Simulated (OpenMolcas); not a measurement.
# Ni⁴⁺ among point charges: CASSCF and CASPT2 levels and susceptibility

How does a field of 8 point charges split the states of Ni⁴⁺, and what χT follows?

Method: state-averaged CASSCF and CASPT2, spin-orbit coupling by RASSI with atomic mean-field integrals. Code: OpenMolcas 26.06.

## Step 1: The atom as given

| Item | Value |
| --- | --- |
| Species | Ni⁴⁺ (nickel, Z = 28, 24 electrons) |
| Basis | ANO-RCC-VDZP [5s4p2d1f], 34 functions |
| Scalar Hamiltonian | DKH2, point nucleus |
| Inactive shells | 1s 2s 2p 3s 3p |
| Active space | 6 electrons in 5 orbitals (3d) |
| Some configurations of this space | 3d6 |
| Orbitals | optimised for each spin and parity, averaged over all roots |

The outer shells:

3d6
```
3d [↑↓][↑ ][↑ ][↑ ][↑ ]
```

The ion sits among 8 point charges of -1.04 e arranged as a cube (Oh), 1.93 Å from the ion.

Each step is its own input file, run in one work folder so that later steps find the files of earlier ones. Labels, J, g values, rates, χT and fits are worked out afterwards by a script from the matrices that RASSI stores. The input lists half of the charges; inversion (Group=XYZ) makes the rest.

## Step 2: One- and two-electron integrals

Contents of a.inp:

```
&GATEWAY
Coord
1

Ni 0.0 0.0 0.0
Basis=ANO-RCC-VDZP
Group=XYZ
NoMove
AngMom=0.0 0.0 0.0
AMFI
XField
4 Angstrom 0
1.114286 1.114286 1.114286 -1.040000
1.114286 1.114286 -1.114286 -1.040000
1.114286 -1.114286 1.114286 -1.040000
1.114286 -1.114286 -1.114286 -1.040000
&SEWARD
```

On the command line:

```console
OMP_NUM_THREADS=1 MOLCAS_MEM=1689 MOLCAS_PROJECT=a pymolcas a.inp > a.log
```

Log:

```text
Basis set label: NI.ANO-RCC...5S4P2D1F.

      Electronic valence basis set:
      ------------------
      Associated Effective Charge  28.000000 au
      Associated Actual Charge     28.000000 au
      Nuclear Model: Point charge

      Shell  nPrim  nBasis  Cartesian Spherical Contaminant
         s      21       5        X
         p      15       4        X
         d      10       2                 X
         f       6       1                 X
                  Relativistic Douglas-Kroll-Hess integrals:
                    - DKH order of Hamiltonian: 2
                    - DKH order of Properties : 0
                  Atomic mean-field integrals
```

## Step 3: Reference wave functions, quintets of even parity, 5 roots

Contents of a.inp:

```
&RASSCF
FileOrb=start.orb
Symmetry=1
Spin=5
nActEl=6 0 0
Inactive=3 6
Ras2=5 0
CIRoot=5 5 1
SDav=5
CIMx=300
Iter=120 100
PrWF=0.3
OrbListing=Nothing
MaxOrb=0
>>> COPY $Project.JobIph JOB001
```

start.orb holds the contracted functions of the basis, ordered by shell, or the orbitals of the step before.

Log, shortened:

```text
[...]
      Number of active orbitals                  5
[...]
      Spin quantum number                      2.0
[...]
      Active orbitals                            5   0
[...]
      Number of CSFs                             5
      Number of root(s) required                 5
[...]
      Convergence after  8 iterations
[...]
      Natural orbitals and occupation numbers for root  1
      sym 1:   1.000000   1.000000   1.000000   1.000000   2.000000
      Natural orbitals and occupation numbers for root  2
      sym 1:   1.000000   1.000000   2.000000   1.000000   1.000000
      Natural orbitals and occupation numbers for root  3
      sym 1:   1.000000   2.000000   1.000000   1.000000   1.000000
::    RASSCF root number  1 Total energy:  -1524.13060774
::    RASSCF root number  2 Total energy:  -1524.13060774
::    RASSCF root number  3 Total energy:  -1524.12469769
::    RASSCF root number  4 Total energy:  -1524.12469769
::    RASSCF root number  5 Total energy:  -1524.12469769
```

## Step 4: Reference wave functions, triplets of even parity, 45 roots

Contents of a.inp:

```
&RASSCF
FileOrb=start.orb
Symmetry=1
Spin=3
nActEl=6 0 0
Inactive=3 6
Ras2=5 0
CIRoot=45 45 1
SDav=45
CIMx=300
Iter=120 100
PrWF=0.3
OrbListing=Nothing
MaxOrb=0
>>> COPY $Project.JobIph JOB002
```

Log, shortened:

```text
[...]
      Number of active orbitals                  5
[...]
      Spin quantum number                      1.0
[...]
      Active orbitals                            5   0
[...]
      Number of CSFs                            45
      Number of root(s) required                45
[...]
      Convergence after  7 iterations
[...]
      Natural orbitals and occupation numbers for root  1
      sym 1:   1.019120   1.019192   1.571874   0.749775   1.640039
      Natural orbitals and occupation numbers for root  2
      sym 1:   0.749887   1.018994   1.631682   1.019204   1.580232
      Natural orbitals and occupation numbers for root  3
      sym 1:   0.749917   1.019024   1.629031   1.019145   1.582884
::    RASSCF root number  1 Total energy:  -1523.99843105
::    RASSCF root number  2 Total energy:  -1523.99843105
::    RASSCF root number  3 Total energy:  -1523.99843105
[...]
::    RASSCF root number 27 Total energy:  -1523.96058631
::    RASSCF root number 28 Total energy:  -1523.95721059
::    RASSCF root number 29 Total energy:  -1523.95721059
::    RASSCF root number 30 Total energy:  -1523.95721059
```

## Step 5: CASSCF: singlets of even parity, 50 roots

Contents of a.inp:

```
&RASSCF
FileOrb=start.orb
Symmetry=1
Spin=1
nActEl=6 0 0
Inactive=3 6
Ras2=5 0
CIRoot=50 50 1
SDav=50
CIMx=300
Iter=120 100
PrWF=0.3
OrbListing=Nothing
MaxOrb=0
>>> COPY $Project.JobIph JOB003
```

Log, shortened:

```text
[...]
      Number of active orbitals                  5
[...]
      Spin quantum number                      0.0
[...]
      Active orbitals                            5   0
[...]
      Number of CSFs                            50
      Number of root(s) required                50
[...]
      Convergence after  7 iterations
[...]
      Natural orbitals and occupation numbers for root  1
      sym 1:   0.849703   0.779102   1.533048   1.721214   1.116933
      Natural orbitals and occupation numbers for root  2
      sym 1:   0.713559   1.533048   1.721214   0.980789   1.051390
      Natural orbitals and occupation numbers for root  3
      sym 1:   0.926889   1.923175   0.767004   1.311313   1.071619
::    RASSCF root number  1 Total energy:  -1523.93295454
::    RASSCF root number  2 Total energy:  -1523.93295454
::    RASSCF root number  3 Total energy:  -1523.93252216
[...]
::    RASSCF root number 27 Total energy:  -1523.86423932
::    RASSCF root number 28 Total energy:  -1523.86423932
::    RASSCF root number 29 Total energy:  -1523.82574799
::    RASSCF root number 30 Total energy:  -1523.82574799
```

## Step 6: State interaction with spin-orbit coupling

Contents of a.inp:

```
&RASSI
NrOfJobIphs=3 5 45 50
1 2 3 4 5
1 2 3 4 5 6 7 8 9 10 11 12 13 14 15 16 17 18 19 20 21 22 23 24 25 26 27
28 29 30 31 32 33 34 35 36 37 38 39 40 41 42 43 44 45
1 2 3 4 5 6 7 8 9 10 11 12 13 14 15 16 17 18 19 20 21 22 23 24 25 26 27
28 29 30 31 32 33 34 35 36 37 38 39 40 41 42 43 44 45 46 47 48 49 50
IphNames
JOB001
JOB002
JOB003
EJob
SpinOrbit
DIPRint=1.0
SOCoupling=1000.0
Subsets=2
Property=9
'ANGMOM' 1 'ANGMOM' 2 'ANGMOM' 3 'MLTPL  1' 1 'MLTPL  1' 2 'MLTPL  1' 3
'AMFI' 1 'AMFI' 2 'AMFI' 3
SOProperty=3
'ANGMOM' 1 'ANGMOM' 2 'ANGMOM' 3
```

On the command line:

```console
OMP_NUM_THREADS=1 MOLCAS_MEM=1689 MOLCAS_PROJECT=a pymolcas a.inp > a.log
```

Log, shortened:

```text
SPIN-FREE ENERGIES:
  (Shifted by EMIN (a.u.) =      -1524.1306077361)
 SF State       Relative EMIN(au)   Rel lowest level(eV)    D:o, cm**(-1)      L_eff
     1             0.0000000000        0.0000000000              0.0000         2.0
     2             0.0000000000        0.0000000000              0.0000         2.0
     3             0.0059100416        0.1608204257           1297.1042         2.0
     4             0.0059100416        0.1608204257           1297.1042         2.0
     5             0.0059100416        0.1608204257           1297.1042         2.0
     6             0.1321766817        3.5967107396          29009.4285         4.9
     7             0.1321766817        3.5967107396          29009.4285         4.9
     8             0.1321766817        3.5967107396          29009.4285         4.9
     9             0.1334953902        3.6325946240          29298.8515         5.0
    10             0.1334953902        3.6325946240          29298.8515         5.0
[...]
Eigenvalues of complex Hamiltonian:
   -----------------------------------
  (Shifted by EMIN (a.u.) =      -1524.1306077361)
 SO State       Relative EMIN(au)   Rel lowest level(eV)    D:o, cm**(-1)     J-value
     1            -0.0027132111        0.0000000000              0.0000         3.1
     2            -0.0024269237        0.0077902775             62.8328         1.6
     3            -0.0024269237        0.0077902775             62.8328         3.6
     4            -0.0024269237        0.0077902775             62.8328         3.6
     5            -0.0021507564        0.0153051723            123.4445         3.1
     6            -0.0021507564        0.0153051723            123.4445         2.9
     7            -0.0014727915        0.0337535365            272.2406         2.8
     8            -0.0014727915        0.0337535365            272.2406         3.1
     9            -0.0014727915        0.0337535365            272.2406         2.8
    10            -0.0002081248        0.0681668712            549.8029         2.4
    11             0.0034526676        0.1677821073           1353.2540         2.6
[...]
```

Time for these steps: 26 s (1 thread of Intel Xeon Platinum 8488C (Sapphire Rapids), shared host).

States without spin-orbit coupling:

| state | degeneracy | E (cm-1) | free-ion L (%) |
| --- | --- | --- | --- |
| 5E | 2 | 0 | D (100) |
| 5T2 | 3 | 1297 | D (100) |
| 3T1 | 3 | 29009 | H (97) |
| 3E | 2 | 29299 | H (100) |
| 3T2 | 3 | 30038 | H (98) |
| 3T1 | 3 | 30298 | H (96) |
| 3T1 | 3 | 32881 | P (79) |
| 3A2 | 1 | 33709 | F (100) |
| 3T2 | 3 | 34086 | F (97) |
| 3T1 | 3 | 34783 | F (81) |
| 3A1 | 1 | 36748 | G (100) |
| 3T1 | 3 | 37193 | G (98) |
| 3E | 2 | 37315 | G (99) |
| 3T2 | 3 | 38056 | G (99) |
| 1E | 2 | 43380 | I (98) |
| 1T2 | 3 | 43475 | I (97) |
| 1A2 | 1 | 43803 | I (100) |
| 1T2 | 3 | 44594 | I (93) |
| 1T1 | 3 | 44640 | I (90) |
| 1A1 | 1 | 44660 | I (85) |
| 1T2 | 3 | 45905 | G (90) |
| 1E | 2 | 46847 | G (98) |
| 1T1 | 3 | 47387 | G (90) |
| 3E | 2 | 47769 | D (100) |

With spin-orbit coupling:

| E (cm-1) | Degeneracy | Label | 2S+1 |
| --- | --- | --- | --- |
| 0.0 | 1 | A1 | 5 |
| 62.8 | 3 | T1 | 5 |
| 123.4 | 2 | E | 5 |
| 272.2 | 3 | T2 | 5 |
| 549.8 | 1 | A2 | 5 |
| 1353 | 3 | T2 | 5 |
| 1747 | 3 | T1 | 5 |
| 1988 | 2 | E | 5 |
| 2331 | 3 | T2 | 5 |
| 2551 | 3 | T1 | 5 |
| 2714 | 1 | A1 | 5 |
| 29127 | 1 | A1 | 3 |
| 29231 | 3 | T1 | 3 |
| 29364 | 3 | T2 | 3 |
| 29620 | 2 | E | 3 |
| 29788 | 3 | T1 | 3 |
| 29889 | 3 | T2 | 3 |
| 30128 | 1 | A2 | 3 |
| 30233 | 3 | T2 | 3 |
| 30289 | 2 | E | 3 |
| 30559 | 3 | T2 | 3 |
| 30670 | 3 | T1 | 3 |
| 30748 | 2 | E | 3 |
| 31034 | 3 | T1 | 3 |

The table of states holds 24 of 43 computed; the rest, higher up, is left out.

Powder χT (cm³ K/mol): 0.23 at 2 K, 0.58 at 5 K, 1.17 at 10 K, 2.28 at 20 K, 3.99 at 50 K, 4.61 at 100 K, 4.78 at 150 K, 4.85 at 200 K, 4.89 at 250 K, 4.91 at 300 K.

Orbitals of the lowest block (energies include the constant potential of the surroundings):

| shell | space | energy (hartree) | mean occupation | ⟨r²⟩ (bohr²) |
| --- | --- | --- | --- | --- |
| 1s | inactive | -308.7600 | 2.000 | 0.00389 |
| 2s | inactive | -38.6673 | 2.000 | 0.0700 |
| 2p | inactive | -33.1259 | 6.000 | 0.0566 |
| 3s | inactive | -4.9886 | 2.000 | 0.627 |
| 3p | inactive | -3.2649 | 6.000 | 0.681 |
| 3d | RAS2 |  | 6.000 | 0.889 |

(Part 1 of 2 ends here.)
